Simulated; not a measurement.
# CsGaC3N3: properties of a relaxed candidate

Aim: for this structure of CsGaC3N3, compute bands, density of states and charges.

Method: DFT PBE, scalar-relativistic, plane waves, PAW.

3 further runs of the same task are left out: 1 that didn't finish, 2 set aside as unsound or not needed. Runs told in other sessions of the task aren't counted.

### 1 The structure to begin with

Symmetry: Fm-3m, No. 225, cubic system. The conventional cell has a = 10.650 Å, b = 10.650 Å, c = 10.650 Å, α = 90.00°, β = 90.00°, γ = 90.00°. Cs (site symmetry -43m) has 12 C at 3.81 Å and 12 N at 3.82 Å in its first shell of neighbours. Ga (site symmetry m-3m) has 6 C at 2.11 Å in its first shell of neighbours. Ga (site symmetry m-3m) is surrounded by 6 N at 2.02 Å. C (site symmetry 4mm) has 1 N at 1.19 Å in its first shell of neighbours. N (site symmetry 4mm) is surrounded by 1 C at 1.19 Å and 1 Ga at 2.02 Å.

Structure file:

```cif
data_structure
_symmetry_space_group_name_H-M 'Fm-3m'
_symmetry_Int_Tables_number 225
_cell_length_a 10.6502
_cell_length_b 10.6502
_cell_length_c 10.6502
_cell_angle_alpha 90.000
_cell_angle_beta 90.000
_cell_angle_gamma 90.000
_cell_volume 1208.03
loop_
_atom_site_label
_atom_site_type_symbol
_atom_site_symmetry_multiplicity
_atom_site_Wyckoff_symbol
_atom_site_fract_x
_atom_site_fract_y
_atom_site_fract_z
_atom_site_occupancy
Cs1 Cs 8 c 0.25000 0.75000 0.75000 1
Ga1 Ga 4 a 0.00000 0.00000 0.00000 1
Ga2 Ga 4 b 0.50000 0.00000 0.00000 1
C1 C 24 e 0.19827 0.00000 0.00000 1
N1 N 24 e 0.30990 0.00000 0.00000 1
```

The cell was relaxed beforehand at this level, from a generated guess; it needn't be the stable form of this composition. At a tolerance of 0.05 Å it has space group Fm-3m (No. 225); it has 18.88 Å³/atom, an uncorrected energy of +0.28 eV/atom over the elements.

### 2 Static run: bands, density of states and charges

input.yaml reads:

```yaml
crystal:
  lattice:
    - [0.0, 5.3251112286, 5.3251112286]
    - [5.3251112286, 0.0, 5.3251112286]
    - [5.3251112286, 5.3251112286, 0.0]
  atoms:
    - { symbol: Cs, position: [0.25, 0.25, 0.25] }
    - { symbol: Cs, position: [0.75, 0.75, 0.75] }
    - { symbol: Ga, position: [0.0, 0.0, 0.0] }
    - { symbol: Ga, position: [0.5, 0.5, 0.5] }
    - { symbol: C, position: [0.8017286761, 0.1982713239, 0.1982713239] }
    - { symbol: C, position: [0.1982713239, 0.8017286761, 0.1982713239] }
    - { symbol: C, position: [0.1982713239, 0.1982713239, 0.8017286761] }
    - { symbol: C, position: [0.1982713239, 0.8017286761, 0.8017286761] }
    - { symbol: C, position: [0.8017286761, 0.1982713239, 0.8017286761] }
    - { symbol: C, position: [0.8017286761, 0.8017286761, 0.1982713239] }
    - { symbol: "N", position: [0.6900955012, 0.3099044988, 0.3099044988] }
    - { symbol: "N", position: [0.3099044988, 0.6900955012, 0.3099044988] }
    - { symbol: "N", position: [0.3099044988, 0.3099044988, 0.6900955012] }
    - { symbol: "N", position: [0.3099044988, 0.6900955012, 0.6900955012] }
    - { symbol: "N", position: [0.6900955012, 0.3099044988, 0.6900955012] }
    - { symbol: "N", position: [0.6900955012, 0.6900955012, 0.3099044988] }
basis:
  ecutwfc: 420
kpoints:
  mp_grid: { grid: [6, 6, 6] }
  band_path:
    path:
      - [[0.0, 0.0, 0.0], [0.5, 0.0, 0.5], [0.625, 0.25, 0.625]]
      - [[0.375, 0.375, 0.75], [0.0, 0.0, 0.0], [0.5, 0.5, 0.5], [0.5, 0.25, 0.75], [0.5, 0.0, 0.5]]
    npoints: 10
hamiltonian:
  xc: pbe
scf:
  occupations: { method: gaussian, width: 0.1 }
  n_extra_bands: 40
output:
  forces: true
  stress: true
  eigenvalues: true
  populations: true
  dos: { projected: true, de: 0.02, nscf_kmesh: { grid: [8, 8, 8] } }
  bader: false
```

On the command line:

```bash
> dft run input.yaml --threads 1 --pin off --max-ram 2560MiB --backend cpu --events-out ev --progress --plain --runs-dir out
```

What it wrote:

```text
Warning: RAYON_NUM_THREADS=1 ignored (pool sized by the plan → 1); use --threads N
scf.n_extra_bands = 40 over 49 filled bands (N_el = 98.0): the run solves 89 bands
Engine: dft, x86_64-unknown-linux-gnu
Pseudopotentials: kind: paw
Pseudopotential: Cs, paw, valence charge 9, recommended cutoff 420 eV (normal), Cs.paw
Pseudopotential: Ga, paw, valence charge 13, recommended cutoff 420 eV (normal), Ga.paw
Pseudopotential: C, paw, valence charge 4, recommended cutoff 420 eV (normal), C.paw
Pseudopotential: N, paw, valence charge 5, recommended cutoff 420 eV (normal), N.paw
Functional definition: PBE
  parameter kappa = 0.804
  parameter beta = 0.06672455060314922
  exchange = pbe_x(kappa = kappa, mu = beta*pi^2/3)
  correlation = pbe_c(beta = beta)
Crystal: 16 atoms, lattice volume = 302.006 Å³
Basis set: ecut = 420 eV, 5961 PW (Γ), exchange–correlation on 108×108×108 points (8 copies of the dense FFT grid, shifted against one another)
Bands: 89, of which v1, the nominal top of the filled ones, is band 49 counted from 1 (48 counted from 0)
Symmetry: 48 space group operations
Space group: Fm-3m (ITA 225), of the structure as read, at distance tolerance 6.7e-5 Å
k-points: 16 of 216
Non-local potential: Cs, projectors of the file, l = 0: 3, l = 1: 2, l = 2: 2, l = 3: 2
Non-local potential: Ga, projectors of the file, l = 0: 2, l = 1: 2, l = 2: 3, l = 3: 1
Non-local potential: C, projectors of the file, l = 0: 2, l = 1: 2, l = 2: 1
Non-local potential: N, projectors of the file, l = 0: 2, l = 1: 2, l = 2: 1
PAW form: soft (Blöchl's): semilocal exchange-correlation on the pseudo side does not see the compensation charge
PAW one-centre angular grid: Cs, 194 points (default); XC on 64 Gauss nodes
PAW one-centre angular grid: Ga, 590 points (default); XC on 64 Gauss nodes
PAW one-centre angular grid: C, 110 points (default); XC on 64 Gauss nodes
PAW one-centre angular grid: N, 110 points (default); XC on 64 Gauss nodes
Initial density: superposition of atomic densities (neutral atoms: chi_scale 0, normalization atom), corrected by the library's trained network
Initial wavefunctions: pseudopotential atomic-orbital guess
Functional: x = pbe(κ = 0.804, μ = 0.2195149727645171), c = pbe(β = 0.06672455060314922)
SCF iter   1: F=—  HF=-22712.771181 eV  |F-HF|=—  |Δ(HF+E_count)|=         —  Δρ=4.51e-3  dr2=1.08e-1  ethr=1.77e-3  ⟨swp⟩=5.2  Hψ=6359  notcnv=0  defer=246
preconditioner: auto → LDOS  [metal: Δε(μ)=0.008 eV  Ē_g=15.945 eV  σ=0.100 eV  W_gap=0.04  n_scr=58 (ndim 8)  ℏωp=20.7 eV  f_vac=0.077  D(μ)=7.37/eV (n_scr^D=58)  β→1.0]
SCF iter   2: F=—  HF=-22712.778995 eV  |F-HF|=—  |Δ(HF+E_count)|=   7.81e-3  Δρ=2.09e-3  dr2=2.35e-2  ethr=1.11e-4  ⟨swp⟩=2.0  Hψ=2408  notcnv=0  defer=438
SCF iter   3: F=—  HF=-22712.779768 eV  |F-HF|=—  |Δ(HF+E_count)|=   7.72e-4  Δρ=1.20e-3  dr2=7.40e-3  ethr=2.39e-5  ⟨swp⟩=2.0  Hψ=1529  notcnv=0  defer=438
SCF iter   4: F=—  HF=-22712.777611 eV  |F-HF|=—  |Δ(HF+E_count)|=   2.16e-3  Δρ=6.27e-4  dr2=1.87e-3  ethr=7.56e-6  ⟨swp⟩=2.0  Hψ=1566  notcnv=0  defer=438
SCF iter   5: F=—  HF=-22712.776754 eV  |F-HF|=—  |Δ(HF+E_count)|=   8.57e-4  Δρ=1.87e-4  dr2=2.93e-4  ethr=1.91e-6  ⟨swp⟩=2.0  Hψ=1478  notcnv=0  defer=438
SCF iter   6: F=—  HF=-22712.776733 eV  |F-HF|=—  |Δ(HF+E_count)|=   2.06e-5  Δρ=4.34e-5  dr2=9.19e-6  ethr=2.99e-7  ⟨swp⟩=2.0  Hψ=1492  notcnv=0  defer=438
SCF iter   7: F=—  HF=-22712.776656 eV  |F-HF|=—  |Δ(HF+E_count)|=   7.77e-5  Δρ=1.14e-5  dr2=3.54e-7  ethr=9.37e-9  ⟨swp⟩=2.0  Hψ=1643  notcnv=0  defer=440
SCF iter   8: F=—  HF=-22712.776657 eV  |F-HF|=—  |Δ(HF+E_count)|=   8.36e-7  Δρ=6.85e-6  dr2=8.67e-8  ethr=1.02e-10  ⟨swp⟩=17.7  Hψ=10873  notcnv=0
SCF iter   9: F=-22712.776657 eV  HF=-22712.776657 eV  |F-HF|=7.42e-9  |Δ(HF+E_count)|=   7.78e-8  Δρ=1.22e-6  dr2=3.40e-9  ethr=8.85e-11  ⟨swp⟩=4.6  Hψ=3587  notcnv=0
SCF 1 converged in 9 iterations: F = -22712.776657 eV  dr2 = 3.40e-9
NSCF: frozen V_eff on 62 k-points
NSCF: frozen V_eff on 29 k-points
SCF converged after 9 iterations
Free energy (F): -22712.776657 eV
Harris-Foulkes:  -22712.776657 eV  (|F-HF|=7.42e-9)
Internal energy: -22712.739897 eV  (E = F + TS)
E sigma→0 (E₀):  -22712.758277 eV
Entropy (-TS):   -0.036760 eV (-2.297 meV/atom)
Fermi energy:    6.524724 eV
--- Per-component energies (eV) ---
  E_band       = -527.149129
  E_kinetic    = 1803.224911
  E_local      = -9184.226659  (includes V_loc(G=0)·N_el)
  E_nonlocal   = 1379.306408
  E_hartree    = 3842.552579
  E_xc         = -1113.908983
  E_vxc        = -1155.075177  (∫ρ·V_xc dr)
  E_paw        = -15491.894722  (= ΣΔE_a)
  E_vpaw       = -1055.485222  (= ΣTr[D̂ρ^β])
  E_aug_tail   = 0.000335  (compensation charges beyond the density's cutoff)
  E_ewald      = -3947.793766
  E_smearing   = -0.036760  (= −TS)
  E_closure    = -0.000000  (closes the sum)
  Σ components = -22712.776657   (vs F -22712.776657, Δ=0.00e0)
--- Forces (eV/Å), atoms counted from 1 ---
  atom   1  Cs    -0.00000000     0.00000000     0.00000000
  atom   2  Cs    -0.00000000    -0.00000000    -0.00000000
  atom   3  Ga     0.00000000    -0.00000000    -0.00000000
  atom   4  Ga     0.00000000    -0.00000000     0.00000000
  atom   5  C      0.00287552     0.00000000     0.00000000
  atom   6  C     -0.00000000     0.00287552    -0.00000000
  atom   7  C     -0.00000000     0.00000000     0.00287552
  atom   8  C     -0.00287552    -0.00000000    -0.00000000
  atom   9  C      0.00000000    -0.00287552     0.00000000
  atom  10  C      0.00000000     0.00000000    -0.00287552
  atom  11  N     -0.00819484     0.00000000    -0.00000000
  atom  12  N      0.00000000    -0.00819484    -0.00000000
  atom  13  N      0.00000000     0.00000000    -0.00819484
  atom  14  N      0.00819484    -0.00000000     0.00000000
  atom  15  N      0.00000000     0.00819484    -0.00000000
  atom  16  N      0.00000000    -0.00000000     0.00819484
  max |Σ_I F_I| component: 2.08e-17 eV/Å
--- Stress (GPa, compression-positive) ---
        0.044787       0.000000       0.000000
        0.000000       0.044787      -0.000000
       -0.000000      -0.000000       0.044787
  P = ⅓ Tr σ = 0.0448 GPa (0.448 kbar)
--- Band table (eV; the first three rows and the last of 16) ---
  k-point 0: bands = ["-17.4540", "-17.4407", "-14.0461", "-13.7240", "-13.7240", "-13.7240", "-13.6803", "-13.6803", "-10.6711", "-10.6711", "-10.4792", "-10.4792", "-10.4792", "-10.0614", "-10.0614", "-9.8733", "-9.8733", "-9.8733", "-6.7323", "-4.6482", "-4.3772", "-4.3772", "-4.3772", "-4.3667", "-4.3667", "-4.3667", "-3.7914", "-3.7914", "-3.7914", "-1.5890", "-1.5890", "-1.0311", "-1.0311", "-1.0311", "-0.5110", "-0.5110", "-0.5110", "0.2113", "0.2113", "0.2113", "0.2503", "0.2503", "0.2503", "0.7519", "0.7519", "0.7519", "1.8980", "1.8980", "6.1751", "6.1751", "6.1751", "6.8728", "7.5199", "7.5199", "7.5199", "8.3880", "8.5124", "8.5124", "8.5418", "8.5418", "8.5418", "10.0010", "10.0010", "10.0010", "10.0845", "10.1110", "10.1110", "10.1110", "10.6018", "10.6018", "10.6018", "11.1407", "11.1407", "11.6292", "12.4171", "12.4171", "12.4171", "13.6627", "13.6627", "13.6627", "14.5036", "14.5036", "14.5036", "15.4498", "15.5267", "15.7802", "15.7802", "15.7802", "16.0019"]
  k-point 1: bands = ["-17.4528", "-17.4413", "-14.0373", "-13.7366", "-13.7213", "-13.7213", "-13.6832", "-13.6832", "-10.6705", "-10.6705", "-10.4791", "-10.4791", "-10.4791", "-10.0634", "-10.0634", "-9.8733", "-9.8733", "-9.8733", "-6.6627", "-4.9906", "-4.3601", "-4.3601", "-4.3530", "-4.3530", "-4.3451", "-4.2414", "-3.7504", "-3.7504", "-3.5733", "-1.9394", "-1.9394", "-1.1830", "-0.7262", "-0.7262", "-0.4568", "-0.4544", "-0.4544", "0.1487", "0.1487", "0.1818", "0.2415", "0.2510", "0.2510", "0.7145", "0.7526", "0.7526", "1.8390", "1.8390", "6.2513", "6.2922", "6.2922", "7.0580", "7.4140", "7.5833", "7.5833", "8.3811", "8.3811", "8.5539", "8.6272", "8.7186", "8.7186", "9.7998", "9.7998", "9.8915", "9.9147", "10.1643", "10.1643", "10.2570", "10.5497", "10.6199", "10.6199", "10.9167", "10.9167", "11.3633", "12.3056", "12.6302", "12.6302", "13.7814", "13.9172", "13.9172", "14.4378", "14.4378", "14.5260", "15.6119", "15.6783", "15.6783", "15.7370", "15.8235", "15.9169"]
  k-point 2: bands = ["-17.4499", "-17.4433", "-14.0173", "-13.7647", "-13.7141", "-13.7141", "-13.6906", "-13.6906", "-10.6692", "-10.6692", "-10.4791", "-10.4791", "-10.4791", "-10.0674", "-10.0674", "-9.8733", "-9.8733", "-9.8732", "-6.4785", "-5.4343", "-4.3330", "-4.3330", "-4.3220", "-4.3220", "-4.2925", "-4.2074", "-3.6335", "-3.6335", "-3.1415", "-2.3920", "-2.3920", "-1.5164", "-0.4891", "-0.4891", "-0.3407", "-0.2330", "-0.2330", "-0.0052", "-0.0052", "0.0155", "0.2673", "0.2673", "0.3227", "0.6184", "0.7856", "0.7856", "1.6879", "1.6879", "6.4315", "6.5866", "6.5866", "7.2395", "7.5419", "7.6034", "7.6034", "8.3239", "8.3239", "8.7074", "8.8451", "9.0803", "9.0803", "9.3498", "9.3498", "9.5755", "9.6945", "10.0760", "10.0760", "10.3618", "10.5994", "10.6111", "10.6111", "10.7401", "10.7401", "10.9285", "12.2206", "13.0490", "13.0490", "13.5362", "14.1113", "14.1113", "14.5094", "14.5094", "14.8104", "15.4932", "15.4932", "15.5737", "15.5737", "15.6641", "15.8013"]
  k-point 15: bands = ["-17.4471", "-17.4450", "-13.9982", "-13.7626", "-13.7260", "-13.7244", "-13.7038", "-13.6849", "-10.6763", "-10.6699", "-10.4791", "-10.4790", "-10.4790", "-10.0714", "-10.0649", "-9.8732", "-9.8732", "-9.8732", "-6.2870", "-5.5058", "-4.3237", "-4.3113", "-4.2744", "-4.2600", "-4.2262", "-4.2114", "-3.8600", "-3.8290", "-3.5016", "-2.2291", "-1.5511", "-1.3918", "-1.0217", "-0.6529", "-0.5678", "-0.2811", "-0.2043", "0.0063", "0.0845", "0.1437", "0.1441", "0.3085", "0.4576", "0.5052", "0.7319", "0.7621", "1.4370", "1.7895", "6.4050", "6.8555", "7.3188", "7.7020", "7.8545", "7.9057", "8.0129", "8.0696", "8.1438", "8.2697", "8.5821", "8.8448", "8.9689", "9.0229", "9.3953", "9.6057", "9.6247", "10.0594", "10.2496", "10.3048", "10.7276", "10.7600", "10.8933", "10.9610", "11.1096", "11.2129", "11.3697", "11.7480", "12.7128", "13.7125", "13.9280", "14.0618", "14.4056", "14.4340", "14.5908", "14.6902", "15.0645", "15.0720", "15.1977", "15.3796", "15.6620"]
--- Löwdin populations: 16 sites ---
  site symbol       q [e]
     0     Cs      8.0677
     1     Cs      8.0677
     2     Ga     12.5878
     3     Ga     12.2836
     4      C      4.1284
     5      C      4.1284
     6      C      4.1284
     7      C      4.1284
     8      C      4.1284
     9      C      4.1284
    10      N      5.2612
    11      N      5.2612
    12      N      5.2612
    13      N      5.2612
    14      N      5.2612
    15      N      5.2612
  spilling = 0.006688 (of n_electrons = 98.000000)
```

Run time: 62 s. Hardware: 1 thread of Intel Xeon 6975P-C (Granite Rapids), shared host; peak memory 1.2 GiB.

By site:

| atom | Löwdin electrons |
| --- | --- |
| Cs1 | 8.07 |
| Cs2 | 8.07 |
| Ga3 | 12.59 |
| Ga4 | 12.28 |
| C5 | 4.13 |
| C6 | 4.13 |
| C7 | 4.13 |
| C8 | 4.13 |
| C9 | 4.13 |
| C10 | 4.13 |
| N11 | 5.26 |
| N12 | 5.26 |
| N13 | 5.26 |
| N14 | 5.26 |
| N15 | 5.26 |
| N16 | 5.26 |

The Löwdin counts miss 0.66 of the 98 electrons, which the atomic orbitals do not span, so they are no charges.

From bands.tsv, the levels nearest the Fermi level at the path's corners, in eV from the Fermi level:

```
point  band 46  band 47  band 48  band 49  band 50  band 51  band 52  band 53
    Γ    -5.77    -4.63    -4.63    -0.35    -0.35    -0.35     0.35     0.99
    X    -5.78    -5.23    -4.60    -0.30     0.80     0.80     0.88     1.37
    U    -5.74    -5.08    -4.75    -0.11     0.38     0.62     1.21     1.23
    K    -5.74    -5.08    -4.75    -0.11     0.38     0.62     1.21     1.23
    Γ    -5.77    -4.63    -4.63    -0.35    -0.35    -0.35     0.35     0.99
    L    -5.69    -4.94    -4.94     0.02     0.29     0.29     0.66     0.94
    W    -5.77    -5.00    -4.82     0.08     0.08     0.79     1.27     1.27
    X    -5.78    -5.23    -4.60    -0.30     0.80     0.80     0.88     1.37
```

Counts of states by energy window (eV from the Fermi level), total and by projection:

```csv
from,to,total,C 2p,N 2p
-8,-7,5.23,1.61,2.16
-7,-6,18.51,6.68,10.52
-6,-5,6.40,2.36,3.15
-5,-4,3.07,1.20,0.42
-4,-3,0.00,0.00,0.00
-3,-2,0.00,0.00,0.00
-2,-1,0.00,0.00,0.00
-1,0,2.09,1.08,0.78
0,1,5.99,2.75,2.01
1,2,10.84,4.73,2.98
2,3,11.63,3.31,1.86
3,4,10.60,1.63,0.94
4,5,10.93,0.31,0.23
5,6,3.26,0.07,0.03
```

A further 63 or so states lie below the table's range.

### 3 A run with other settings

Changes to input.yaml since step 2:

```diff
@@ -26,7 +26,2 @@
   mp_grid: { grid: [6, 6, 6] }
-  band_path:
-    path:
-      - [[0.0, 0.0, 0.0], [0.5, 0.0, 0.5], [0.625, 0.25, 0.625]]
-      - [[0.375, 0.375, 0.75], [0.0, 0.0, 0.0], [0.5, 0.5, 0.5], [0.5, 0.25, 0.75], [0.5, 0.0, 0.5]]
-    npoints: 10
 hamiltonian:
@@ -35,9 +30,7 @@
   occupations: { method: gaussian, width: 0.1 }
-  n_extra_bands: 40
+  max_iter: 60
 output:
   forces: true
+  eigenvalues: true
   stress: true
-  eigenvalues: true
-  populations: true
-  dos: { projected: true, de: 0.02, nscf_kmesh: { grid: [8, 8, 8] } }
-  bader: false
+accuracy: "yes please"
```

On the command line:

```bash
> dft run input.yaml --threads 1 --pin off --max-ram 2560MiB --backend cpu --events-out ev --progress --plain --runs-dir out
```

What it wrote:

```text
Error: YAML parse error: error: line 36 column 1: unknown variant `yes please`, expected one of low, medium, high
  --> <input>:36:1
   |
34 |   eigenvalues: true
35 |   stress: true
36 | accuracy: "yes please"
   | ^ unknown variant `yes please`, expected one of low, medium, high
```

Wall time 0.02 s (1 thread of Intel Xeon 6975P-C (Granite Rapids), shared host); peak memory 0.029 GiB.

### 4 Why it ended so

The program refused the input before any cycle. It says: «line 36 column 1: unknown variant `yes please`, expected one of low, medium, high»

The suspect setting: accuracy is yes please. The parser can't turn the typed value into what the key holds.

Remedy: delete accuracy (the default then holds).

### 5 Results

```
                 quantity                 value
                      gap          none (metal)
states at the Fermi level  9.14 per eV per cell
```

In words: It comes out metallic. Of the projected weight within 0.25 eV of the Fermi level, the largest part is C 2p (55 %) and N 2p (41 %). The final runs have no spin polarisation, so a magnetic state may lie lower.
